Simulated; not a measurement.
**B3Te2: a trial structure relaxed**

Where does B3Te2 go from the start given, anti-A-type sesquioxide type (P-3m1, No. 164)?

Program: an electronic-structure code. Level of theory: DFT PBE, scalar-relativistic, plane waves, PAW. These are calculated values, not measurements.

## 1. The system as given

It takes space group P-3m1 (No. 164, trigonal). Conventional cell: a = 3.954 Å, b = 3.954 Å, c = 6.153 Å, α = 90.00°, β = 90.00°, γ = 120.00°. Around B (site symmetry -3m) lie 6 Te at 2.74 Å. B (site symmetry 3m) has 4 Te at 2.38 to 2.46 Å as nearest neighbours. Around Te (site symmetry 3m) lie 7 B at 2.38 to 2.74 Å.

Structure file:

```cif
data_structure
_symmetry_space_group_name_H-M 'P-3m1'
_symmetry_Int_Tables_number 164
_cell_length_a 3.9545
_cell_length_b 3.9545
_cell_length_c 6.1525
_cell_angle_alpha 90.000
_cell_angle_beta 90.000
_cell_angle_gamma 120.000
_cell_volume 83.32
loop_
_atom_site_label
_atom_site_type_symbol
_atom_site_symmetry_multiplicity
_atom_site_Wyckoff_symbol
_atom_site_fract_x
_atom_site_fract_y
_atom_site_fract_z
_atom_site_occupancy
B1 B 1 a 0.00000 0.00000 0.00000 1
B2 B 2 d 0.33333 0.66667 0.64500 1
Te1 Te 2 d 0.33333 0.66667 0.24500 1
```

This is candidate A: anti-A-type sesquioxide type (P-3m1, No. 164).

## 2. Probe: one point at the start (candidate A)

Contents of input.yaml:

```yaml
crystal:
  lattice:
    - [3.954479744, 0.0, 0.0]
    - [-1.977239872, 3.4246799171, 0.0]
    - [0.0, 0.0, 6.1525281297]
  atoms:
    - { symbol: B, position: [0.0, 0.0, 0.0] }
    - { symbol: B, position: [0.3333333333, 0.6666666667, 0.645] }
    - { symbol: B, position: [0.6666666667, 0.3333333333, 0.355] }
    - { symbol: Te, position: [0.3333333333, 0.6666666667, 0.245] }
    - { symbol: Te, position: [0.6666666667, 0.3333333333, 0.755] }
basis:
  ecutwfc: 420
kpoints:
  mp_grid: { grid: [6, 6, 4] }
hamiltonian:
  xc: pbe
scf:
  occupations: { method: gaussian, width: 0.1 }
  lower_state_search: "off"
output:
  forces: true
  stress: true
  eigenvalues: true
```

Launch:

```sh
$ dft run input.yaml --threads 1 --pin off --max-ram 2560MiB --backend cpu --events-out ev --progress --plain --runs-dir out
```

The log of the run (excerpt; [...] marks lines left out):

```text
Warning: RAYON_NUM_THREADS=1 ignored (pool sized by the plan → 1); use --threads N
[...]
Pseudopotentials: kind: paw
Pseudopotential: B, paw, valence charge 3, recommended cutoff 420 eV (normal), B.paw
Pseudopotential: Te, paw, valence charge 16, recommended cutoff 420 eV (normal), Te.paw
Functional definition: PBE
[...]
Crystal: 5 atoms, lattice volume = 83.323 Å³
Basis set: ecut = 420 eV, 1653 PW (Γ), exchange–correlation on 54×54×90 points (8 copies of the dense FFT grid, shifted against one another)
Bands: 26, of which v1, the nominal top of the filled ones, is band 21 counted from 1 (20 counted from 0)
Symmetry: 12 space group operations
Space group: P-3m1 (ITA 164), of the structure as read, at distance tolerance 4.4e-5 Å
[...]
SCF converged after 8 iterations
Free energy (F): -14419.587131 eV
[...]
E sigma→0 (E₀):  -14419.579950 eV
Entropy (-TS):   -0.014362 eV (-2.872 meV/atom)
Fermi energy:    10.938367 eV
[...]
--- Forces (eV/Å), atoms counted from 1 ---
  atom   1  B      0.00000000    -0.00000000     0.00000000
  atom   2  B      0.00000000     0.00000000    -0.48867876
  atom   3  B      0.00000000    -0.00000000     0.48867876
  atom   4  Te     0.00000000     0.00000000    -0.12886218
  atom   5  Te     0.00000000    -0.00000000     0.12886218
[...]
--- Stress (GPa, compression-positive) ---
        1.942885      -0.000000       0.000000
        0.000000       1.942885       0.000000
       -0.000000       0.000000      -0.928303
  P = ⅓ Tr σ = 0.9858 GPa (9.858 kbar)
--- Band table (eV; the first three rows and the last of 24) ---
[... band rows left out ...]
[...]
```

It took 2.9 s on 1 thread of Intel Xeon 6975P-C (Granite Rapids), shared host; peak memory 0.37 GiB.

Read-out: pressure 1.0 GPa, largest force 0.49 eV/Å, gap on this mesh none (metal). With stress or forces this large, a rough relaxation on a coarse mesh goes ahead of the careful one.

## 3. A loose first relaxation (candidate A)

input.yaml: that of step 2 with these lines changed.

```diff
@@ -24 +24,6 @@
   eigenvalues: true
+relax:
+  adjacent_minimum: "off"
+  f_tol: 0.04
+  max_steps: 70
+  cell: { stress_tol: 0.4 }
```

Launch:

```sh
$ dft run input.yaml --threads 1 --pin off --max-ram 2560MiB --backend cpu --events-out ev --progress --plain --runs-dir out
```

The log of the run:

```text
Warning: RAYON_NUM_THREADS=1 ignored (pool sized by the plan → 1); use --threads N
Engine: dft, x86_64-unknown-linux-gnu
[... 4 set-up lines as earlier in the session ...]
  parameter kappa = 0.804
  parameter beta = 0.06672455060314922
  exchange = pbe_x(kappa = kappa, mu = beta*pi^2/3)
  correlation = pbe_c(beta = beta)
Crystal: 5 atoms, lattice volume = 83.323 Å³
Basis set: ecut = 420 eV, 1653 PW (Γ), exchange–correlation on 54×54×90 points (8 copies of the dense FFT grid, shifted against one another)
Bands: 26, of which v1, the nominal top of the filled ones, is band 21 counted from 1 (20 counted from 0)
[... 2 set-up lines as earlier in the session ...]
k-points: 24 of 144
Non-local potential: B, projectors of the file, l = 0: 2, l = 1: 2, l = 2: 1
Non-local potential: Te, projectors of the file, l = 0: 2, l = 1: 2, l = 2: 2, l = 3: 2
PAW form: soft (Blöchl's): semilocal exchange-correlation on the pseudo side does not see the compensation charge
PAW one-centre angular grid: B, 110 points (default); XC on 64 Gauss nodes
PAW one-centre angular grid: Te, 590 points (default); XC on 64 Gauss nodes
Initial density: superposition of atomic densities (neutral atoms: chi_scale 0, normalization atom), corrected by the library's trained network
Initial wavefunctions: pseudopotential atomic-orbital guess
Functional: x = pbe(κ = 0.804, μ = 0.2195149727645171), c = pbe(β = 0.06672455060314922)
SCF iter   1: F=—  HF=-14419.590375 eV  |F-HF|=—  |Δ(HF+E_count)|=         —  Δρ=4.07e-3  dr2=2.63e-2  ethr=1.77e-3  ⟨swp⟩=5.4  Hψ=2820  notcnv=0
preconditioner: auto → Kerker (q_TF=auto, 2.424 Å⁻¹)  [metal: Δε(μ)=0.049 eV  Ē_g=8.262 eV  σ=0.100 eV  W_gap=0.26  n_scr=22 (ndim 8)  ℏωp=18.6 eV  f_vac=0.009  D(μ)=2.95/eV (n_scr^D=22)]
SCF iter   2: F=—  HF=-14419.587289 eV  |F-HF|=—  |Δ(HF+E_count)|=   3.09e-3  Δρ=2.32e-3  dr2=9.36e-3  ethr=6.41e-5  ⟨swp⟩=1.1  Hψ=818  notcnv=0
SCF iter   3: F=—  HF=-14419.587123 eV  |F-HF|=—  |Δ(HF+E_count)|=   1.66e-4  Δρ=5.78e-4  dr2=5.26e-4  ethr=2.28e-5  ⟨swp⟩=2.0  Hψ=813  notcnv=0
SCF iter   4: F=—  HF=-14419.587068 eV  |F-HF|=—  |Δ(HF+E_count)|=   5.48e-5  Δρ=2.82e-4  dr2=1.73e-4  ethr=1.28e-6  ⟨swp⟩=2.3  Hψ=1088  notcnv=0
SCF iter   5: F=—  HF=-14419.587101 eV  |F-HF|=—  |Δ(HF+E_count)|=   3.27e-5  Δρ=9.98e-5  dr2=1.90e-5  ethr=4.21e-7  ⟨swp⟩=2.0  Hψ=808  notcnv=0
SCF iter   6: F=—  HF=-14419.587130 eV  |F-HF|=—  |Δ(HF+E_count)|=   2.90e-5  Δρ=3.20e-5  dr2=1.91e-6  ethr=4.63e-8  ⟨swp⟩=2.0  Hψ=827  notcnv=0
SCF iter   7: F=—  HF=-14419.587131 eV  |F-HF|=—  |Δ(HF+E_count)|=   7.62e-7  Δρ=1.20e-5  dr2=2.24e-7  ethr=4.67e-9  ⟨swp⟩=2.0  Hψ=871  notcnv=0
SCF iter   8: F=-14419.587131 eV  HF=-14419.587131 eV  |F-HF|=1.50e-8  |Δ(HF+E_count)|=   5.19e-8  Δρ=3.96e-6  dr2=1.80e-8  ethr=2.44e-10  ⟨swp⟩=6.9  Hψ=2589  notcnv=0
SCF 1 converged in 8 iterations: F = -14419.587131 eV  dr2 = 1.80e-8
relax step   1: F+E_penalty+E_count = -14419.58713073 eV  Δ(F+E_penalty+E_count) = +0.000e0 eV  max|allowed force component| = 4.887e-1 eV/Å  Δτ_max = 0.0000 Å  P = +0.986 GPa  Ω = 83.323 Å³  (8 SCF iters, dr2 threshold 1.00e-7 eV, accepted)
Crystal: 5 atoms, lattice volume = 83.950 Å³
Basis set: ecut = 420 eV, 1677 PW (Γ), exchange–correlation on 54×54×90 points (8 copies of the dense FFT grid, shifted against one another)
Initial density: handed on by an earlier stage of this run
Initial wavefunctions: those handed on with the density
iter 1 solved again at ethr=4.09e-5 eV; its pass at ethr=3.10e-3 eV (dr2=1.68e-2 eV) is discarded
SCF iter   1: F=—  HF=-14419.656119 eV  |F-HF|=—  |Δ(HF+E_count)|=         —  Δρ=4.46e-3  dr2=1.77e-2  ethr=4.09e-5  ⟨swp⟩=1.3  Hψ=3267  notcnv=0
preconditioner: auto → Kerker (q_TF=auto, 2.421 Å⁻¹)  [metal: Δε(μ)=0.084 eV  Ē_g=8.266 eV  σ=0.100 eV  W_gap=0.40  n_scr=22 (ndim 8)  ℏωp=18.6 eV  f_vac=0.005  D(μ)=1.49/eV (n_scr^D=2)]
SCF iter   2: F=—  HF=-14419.654206 eV  |F-HF|=—  |Δ(HF+E_count)|=   1.91e-3  Δρ=2.78e-3  dr2=7.98e-3  ethr=4.09e-5  ⟨swp⟩=1.0  Hψ=624  notcnv=0
SCF iter   3: F=—  HF=-14419.652831 eV  |F-HF|=—  |Δ(HF+E_count)|=   1.38e-3  Δρ=3.80e-4  dr2=2.62e-4  ethr=1.95e-5  ⟨swp⟩=2.0  Hψ=783  notcnv=0
SCF iter   4: F=—  HF=-14419.652849 eV  |F-HF|=—  |Δ(HF+E_count)|=   1.73e-5  Δρ=1.67e-4  dr2=7.06e-5  ethr=6.38e-7  ⟨swp⟩=2.5  Hψ=835  notcnv=0
SCF iter   5: F=—  HF=-14419.652853 eV  |F-HF|=—  |Δ(HF+E_count)|=   4.48e-6  Δρ=5.20e-5  dr2=5.71e-6  ethr=1.72e-7  ⟨swp⟩=2.1  Hψ=758  notcnv=0
SCF iter   6: F=-14419.652856 eV  HF=-14419.652856 eV  |F-HF|=3.98e-7  |Δ(HF+E_count)|=   3.06e-6  Δρ=1.67e-5  dr2=3.04e-7  ethr=1.22e-9  ⟨swp⟩=4.5  Hψ=2932  notcnv=0
SCF 2 converged in 6 iterations: F = -14419.652856 eV  dr2 = 3.04e-7
relax step   2: F+E_penalty+E_count = -14419.65285646 eV  Δ(F+E_penalty+E_count) = -6.573e-2 eV  max|allowed force component| = 7.833e-2 eV/Å  Δτ_max = 0.1043 Å  P = -0.302 GPa  Ω = 83.950 Å³  energy of the carried Pulay correction = -3.190e-4 eV  (6 SCF iters, dr2 threshold 5.00e-7 eV, accepted)
Crystal: 5 atoms, lattice volume = 82.256 Å³
Basis set: ecut = 420 eV, 1605 PW (Γ), exchange–correlation on 54×54×90 points (8 copies of the dense FFT grid, shifted against one another)
iter 1 solved again at ethr=2.14e-5 eV; its pass at ethr=3.10e-3 eV (dr2=8.76e-3 eV) is discarded
SCF iter   1: F=—  HF=-14419.653950 eV  |F-HF|=—  |Δ(HF+E_count)|=         —  Δρ=2.89e-3  dr2=8.80e-3  ethr=2.14e-5  ⟨swp⟩=1.5  Hψ=3743  notcnv=0
preconditioner: auto → Kerker (q_TF=auto, 2.429 Å⁻¹)  [metal: Δε(μ)=0.015 eV  Ē_g=8.321 eV  σ=0.100 eV  W_gap=0.08  n_scr=22 (ndim 8)  ℏωp=18.8 eV  f_vac=0.005  D(μ)=1.56/eV (n_scr^D=8)]
SCF iter   2: F=—  HF=-14419.652278 eV  |F-HF|=—  |Δ(HF+E_count)|=   1.67e-3  Δρ=1.56e-3  dr2=2.24e-3  ethr=2.14e-5  ⟨swp⟩=1.8  Hψ=672  notcnv=0
SCF iter   3: F=—  HF=-14419.651824 eV  |F-HF|=—  |Δ(HF+E_count)|=   4.54e-4  Δρ=3.89e-4  dr2=1.74e-4  ethr=5.46e-6  ⟨swp⟩=2.0  Hψ=805  notcnv=0
SCF iter   4: F=—  HF=-14419.651832 eV  |F-HF|=—  |Δ(HF+E_count)|=   8.09e-6  Δρ=7.62e-5  dr2=1.41e-5  ethr=4.25e-7  ⟨swp⟩=2.2  Hψ=841  notcnv=0
SCF iter   5: F=—  HF=-14419.651832 eV  |F-HF|=—  |Δ(HF+E_count)|=   8.27e-8  Δρ=2.34e-5  dr2=1.30e-6  ethr=3.43e-8  ⟨swp⟩=2.3  Hψ=820  notcnv=0
SCF iter   6: F=-14419.651832 eV  HF=-14419.651832 eV  |F-HF|=1.74e-8  |Δ(HF+E_count)|=   1.43e-8  Δρ=7.89e-6  dr2=9.66e-8  ethr=1.22e-9  ⟨swp⟩=6.1  Hψ=2630  notcnv=0
SCF 3 converged in 6 iterations: F = -14419.651832 eV  dr2 = 9.66e-8
relax step   3: F+E_penalty+E_count = -14419.65183210 eV  Δ(F+E_penalty+E_count) = +1.024e-3 eV  max|allowed force component| = 1.647e-1 eV/Å  Δτ_max = 0.0444 Å  P = +0.532 GPa  Ω = 82.256 Å³  energy of the carried Pulay correction = +5.480e-4 eV  (6 SCF iters, dr2 threshold 5.00e-7 eV, rejected (line search))
Crystal: 5 atoms, lattice volume = 83.251 Å³
iter 1 solved again at ethr=6.61e-6 eV; its pass at ethr=3.10e-3 eV (dr2=2.71e-3 eV) is discarded
SCF iter   1: F=—  HF=-14419.657861 eV  |F-HF|=—  |Δ(HF+E_count)|=         —  Δρ=1.52e-3  dr2=2.77e-3  ethr=6.61e-6  ⟨swp⟩=2.0  Hψ=3753  notcnv=0
preconditioner: auto → Kerker (q_TF=auto, 2.425 Å⁻¹)  [metal: Δε(μ)=0.091 eV  Ē_g=8.304 eV  σ=0.100 eV  W_gap=0.41  n_scr=22 (ndim 8)  ℏωp=18.6 eV  f_vac=0.005  D(μ)=1.40/eV (n_scr^D=2)]
SCF iter   2: F=—  HF=-14419.657343 eV  |F-HF|=—  |Δ(HF+E_count)|=   5.19e-4  Δρ=7.84e-4  dr2=6.00e-4  ethr=6.61e-6  ⟨swp⟩=1.9  Hψ=672  notcnv=0
SCF iter   3: F=—  HF=-14419.657230 eV  |F-HF|=—  |Δ(HF+E_count)|=   1.13e-4  Δρ=1.89e-4  dr2=4.05e-5  ethr=1.46e-6  ⟨swp⟩=2.0  Hψ=826  notcnv=0
SCF iter   4: F=—  HF=-14419.657255 eV  |F-HF|=—  |Δ(HF+E_count)|=   2.52e-5  Δρ=3.97e-5  dr2=2.81e-6  ethr=9.89e-8  ⟨swp⟩=2.2  Hψ=852  notcnv=0
SCF iter   5: F=—  HF=-14419.657254 eV  |F-HF|=—  |Δ(HF+E_count)|=   1.02e-6  Δρ=1.10e-5  dr2=2.42e-7  ethr=6.85e-9  ⟨swp⟩=2.1  Hψ=826  notcnv=0
SCF iter   6: F=—  HF=-14419.657254 eV  |F-HF|=—  |Δ(HF+E_count)|=   8.93e-9  Δρ=2.91e-6  dr2=1.60e-8  ethr=5.89e-10  ⟨swp⟩=2.2  Hψ=916  notcnv=0
SCF iter   7: F=-14419.657254 eV  HF=-14419.657254 eV  |F-HF|=4.58e-10  |Δ(HF+E_count)|=  4.55e-10  Δρ=1.21e-6  dr2=2.28e-9  ethr=7.80e-12  ⟨swp⟩=5.5  Hψ=2361  notcnv=0
SCF 4 converged in 7 iterations: F = -14419.657254 eV  dr2 = 2.28e-9
relax step   4: F+E_penalty+E_count = -14419.65725398 eV  Δ(F+E_penalty+E_count) = -4.398e-3 eV  max|allowed force component| = 1.584e-2 eV/Å  Δτ_max = 0.0198 Å  P = -0.015 GPa  Ω = 83.251 Å³  energy of the carried Pulay correction = +3.670e-5 eV  (7 SCF iters, accepted)
Initial wavefunctions: pseudopotential atomic-orbital guess (no wavefunctions were taken with the density)
iter 1 solved again at ethr=1.70e-7 eV; its pass at ethr=3.10e-3 eV (dr2=6.97e-5 eV) is discarded
SCF iter   1: F=—  HF=-14419.657143 eV  |F-HF|=—  |Δ(HF+E_count)|=         —  Δρ=5.96e-6  dr2=5.00e-9  ethr=1.70e-7  ⟨swp⟩=3.0  Hψ=4354  notcnv=0
eigensolver tolerance schedule: the retry pair's looser diagonalisation over-reported the residual by 13942.49 of it (diagonalisation noise at 3.24 of the residual, at the tolerance the schedule requests for it); recorded, not acted on — ethr = c·dr2/N_el stays at c = 1.0e-1
preconditioner: auto → Kerker (q_TF=auto, 2.425 Å⁻¹)  [metal: Δε(μ)=0.018 eV  Ē_g=8.297 eV  σ=0.100 eV  W_gap=0.10  n_scr=22 (ndim 8)  ℏωp=18.6 eV  f_vac=0.005  D(μ)=1.43/eV (n_scr^D=2)]
SCF iter   2: F=—  HF=-14419.657168 eV  |F-HF|=—  |Δ(HF+E_count)|=   2.53e-5  Δρ=3.26e-6  dr2=2.32e-9  ethr=7.80e-12  ⟨swp⟩=5.3  Hψ=3638  notcnv=0
SCF iter   3: F=-14419.657168 eV  HF=-14419.657168 eV  |F-HF|=7.28e-11  |Δ(HF+E_count)|=   1.06e-8  Δρ=4.92e-7  dr2=4.82e-10  ethr=5.65e-12  ⟨swp⟩=2.0  Hψ=2102  notcnv=0
SCF 5 converged in 3 iterations: F = -14419.657168 eV  dr2 = 4.82e-10
relax step   5: F+E_penalty+E_count = -14419.65716795 eV  Δ(F+E_penalty+E_count) = +8.602e-5 eV  max|allowed force component| = 1.583e-2 eV/Å  Δτ_max = 0.0000 Å  P = -0.014 GPa  Ω = 83.251 Å³  stress off target by 4.94e-2 GPa  SCF on the basis re-selected at this cell (its energy is not comparable with the rows above)  (3 SCF iters)
basis re-selected at this cell: Δ(F+E_penalty+E_count) = +8.602e-5 eV, ΔP = +0.001 GPa vs the last step (what re-selecting the basis moved, of the pressure what is left beyond the Pulay correction that the steps carried, after the strain that the cell walked since its last selection, with what the two solves' SCF thresholds leave and, on support functions, any second-order correction that the steps lacked; it is no measure of the basis error at this ecutwfc). This SCF's stress stands 4.94e-2 GPa from its target on what of the cell is left free (relax.cell.stress_tol is 4.00e-1 GPa) and its largest allowed force component is 1.58e-2 eV/Å (relax.f_tol is 4.00e-2 eV/Å): within both
SCF converged after 3 iterations
Free energy (F): -14419.657168 eV
Harris-Foulkes:  -14419.657168 eV  (|F-HF|=7.28e-11)
Internal energy: -14419.650038 eV  (E = F + TS)
E sigma→0 (E₀):  -14419.653603 eV
Entropy (-TS):   -0.007130 eV (-1.426 meV/atom)
Fermi energy:    10.860808 eV
--- Per-component energies (eV) ---
  E_band       = -449.913102
  E_kinetic    = 482.095075
  E_local      = -2388.570950  (includes V_loc(G=0)·N_el)
  E_nonlocal   = -576.533201
  E_hartree    = 1558.414280
  E_xc         = -338.443000
  E_vxc        = -314.425664  (∫ρ·V_xc dr)
  E_paw        = -9561.269059  (= ΣΔE_a)
  E_vpaw       = -769.306505  (= ΣTr[D̂ρ^β])
  E_aug_tail   = -0.000403  (compensation charges beyond the density's cutoff)
  E_ewald      = -3595.342780
  E_smearing   = -0.007130  (= −TS)
  E_closure    = 0.000000  (closes the sum)
  Σ components = -14419.657168   (vs F -14419.657168, Δ=0.00e0)
--- Forces (eV/Å), atoms counted from 1 ---
  atom   1  B      0.00000000     0.00000000     0.00000000
  atom   2  B     -0.00000000    -0.00000000     0.01048520
  atom   3  B      0.00000000     0.00000000    -0.01048520
  atom   4  Te    -0.00000000    -0.00000000    -0.01582952
  atom   5  Te     0.00000000     0.00000000     0.01582952
  max |Σ_I F_I| component: 7.40e-17 eV/Å
--- Stress (GPa, compression-positive) ---
       -0.045899      -0.000000       0.000000
       -0.000000      -0.045899       0.000000
       -0.000000       0.000000       0.049414
  P = ⅓ Tr σ = -0.0141 GPa (-0.141 kbar)
--- Band table (eV; the first three rows and the last of 24) ---
  k-point 0: bands = ["-27.3477", "-27.3477", "-27.3465", "-27.3465", "-27.3457", "-27.3446", "-27.3398", "-27.3398", "-27.3345", "-27.3345", "-4.2912", "-2.0123", "1.5005", "7.1094", "7.1094", "7.5886", "8.6968", "8.6968", "9.1309", "9.1687", "10.5888", "10.5888", "10.6869", "12.5087", "12.7203", "12.7203"]
  k-point 1: bands = ["-27.3481", "-27.3481", "-27.3462", "-27.3462", "-27.3456", "-27.3446", "-27.3389", "-27.3389", "-27.3352", "-27.3352", "-4.0875", "-2.5780", "2.4805", "6.9456", "7.1952", "7.1952", "7.6609", "8.6961", "8.6961", "10.2703", "10.3318", "10.3318", "10.5154", "12.2314", "12.2314", "12.8195"]
  k-point 2: bands = ["-27.3484", "-27.3484", "-27.3462", "-27.3462", "-27.3456", "-27.3446", "-27.3372", "-27.3372", "-27.3366", "-27.3366", "-3.6204", "-3.3170", "4.4342", "4.6573", "7.2943", "7.2943", "7.7319", "8.6774", "8.6774", "9.9433", "10.1117", "10.1117", "10.9279", "11.9409", "11.9409", "12.8900"]
  k-point 23: bands = ["-27.3461", "-27.3461", "-27.3454", "-27.3429", "-27.3424", "-27.3424", "-27.3389", "-27.3371", "-27.3363", "-27.3363", "-1.7675", "-1.7675", "2.1423", "2.1423", "2.9395", "4.1218", "7.3185", "7.3185", "9.5290", "9.7832", "9.7832", "10.8570", "13.1925", "13.1925", "14.4236", "14.4236"]
--- Relaxed structure (4 steps of the walk, 3 accepted, 1 SCFs on fresh bases) ---
  F+E_penalty+E_count = -14419.65716795 eV   max|allowed force component| = 1.583e-2 eV/Å   (the final SCF, on the basis selected at the relaxed cell)
  cell:  # Å, volume = 83.2508 Å³
    - [3.9595977141614487, 0.0, 0.0]
    - [-1.9797988570807243, 3.429112209230609, -1.301204176503443e-32]
    - [0.0, -2.3376477487719064e-32, 6.131341528782432]
  atoms:
    - { symbol: B, position: [4.8083643257595146e-35, 1.4996476486524804e-35, 8.236092143148846e-84] }
    - { symbol: B, position: [0.3333333333333333, 0.6666666666666666, 0.6248723592246338] }
    - { symbol: B, position: [0.6666666666666667, 0.3333333333333333, 0.37512764077536637] }
    - { symbol: Te, position: [0.3333333333333333, 0.6666666666666666, 0.23665081102551758] }
    - { symbol: Te, position: [0.6666666666666667, 0.3333333333333333, 0.7633491889744827] }
```

Wall time 15 s (1 thread of Intel Xeon 6975P-C (Granite Rapids), shared host); peak memory 0.39 GiB.

The steps of the relaxation:

```csv
step,E - E(step 1) (eV/cell),largest force component (eV/Å),pressure (GPa),volume (Å³)
1,0.0000,0.4887,0.99,83.32
2,-0.0657,0.0783,-0.30,83.95
3,-0.0647,0.1647,0.53,82.26
4,-0.0701,0.0158,-0.01,83.25
5,-0.0700,0.0158,-0.01,83.25
```

Step 1 is the start. Step 5 repeats the geometry before it on a plane-wave basis chosen anew for that cell, so its energy need not be comparable with the rows above. Step 3 was tried and not accepted.

|  | before | after | change |
| --- | --- | --- | --- |
| a (Å) | 3.954 | 3.960 | +0.1 % |
| b (Å) | 3.954 | 3.960 | +0.1 % |
| c (Å) | 6.153 | 6.131 | -0.3 % |
| volume (Å³/atom) | 16.66 | 16.65 | -0.1 % |
| shortest distance (Å) | 2.381 | 2.380 | 0.0 % |
| space group (0.01 Å) | P-3m1 | P-3m1 | same |

Forces and stress were held to the start's 12 operations: a distortion of lower symmetry was not tested.

[end of part 1 of 2]
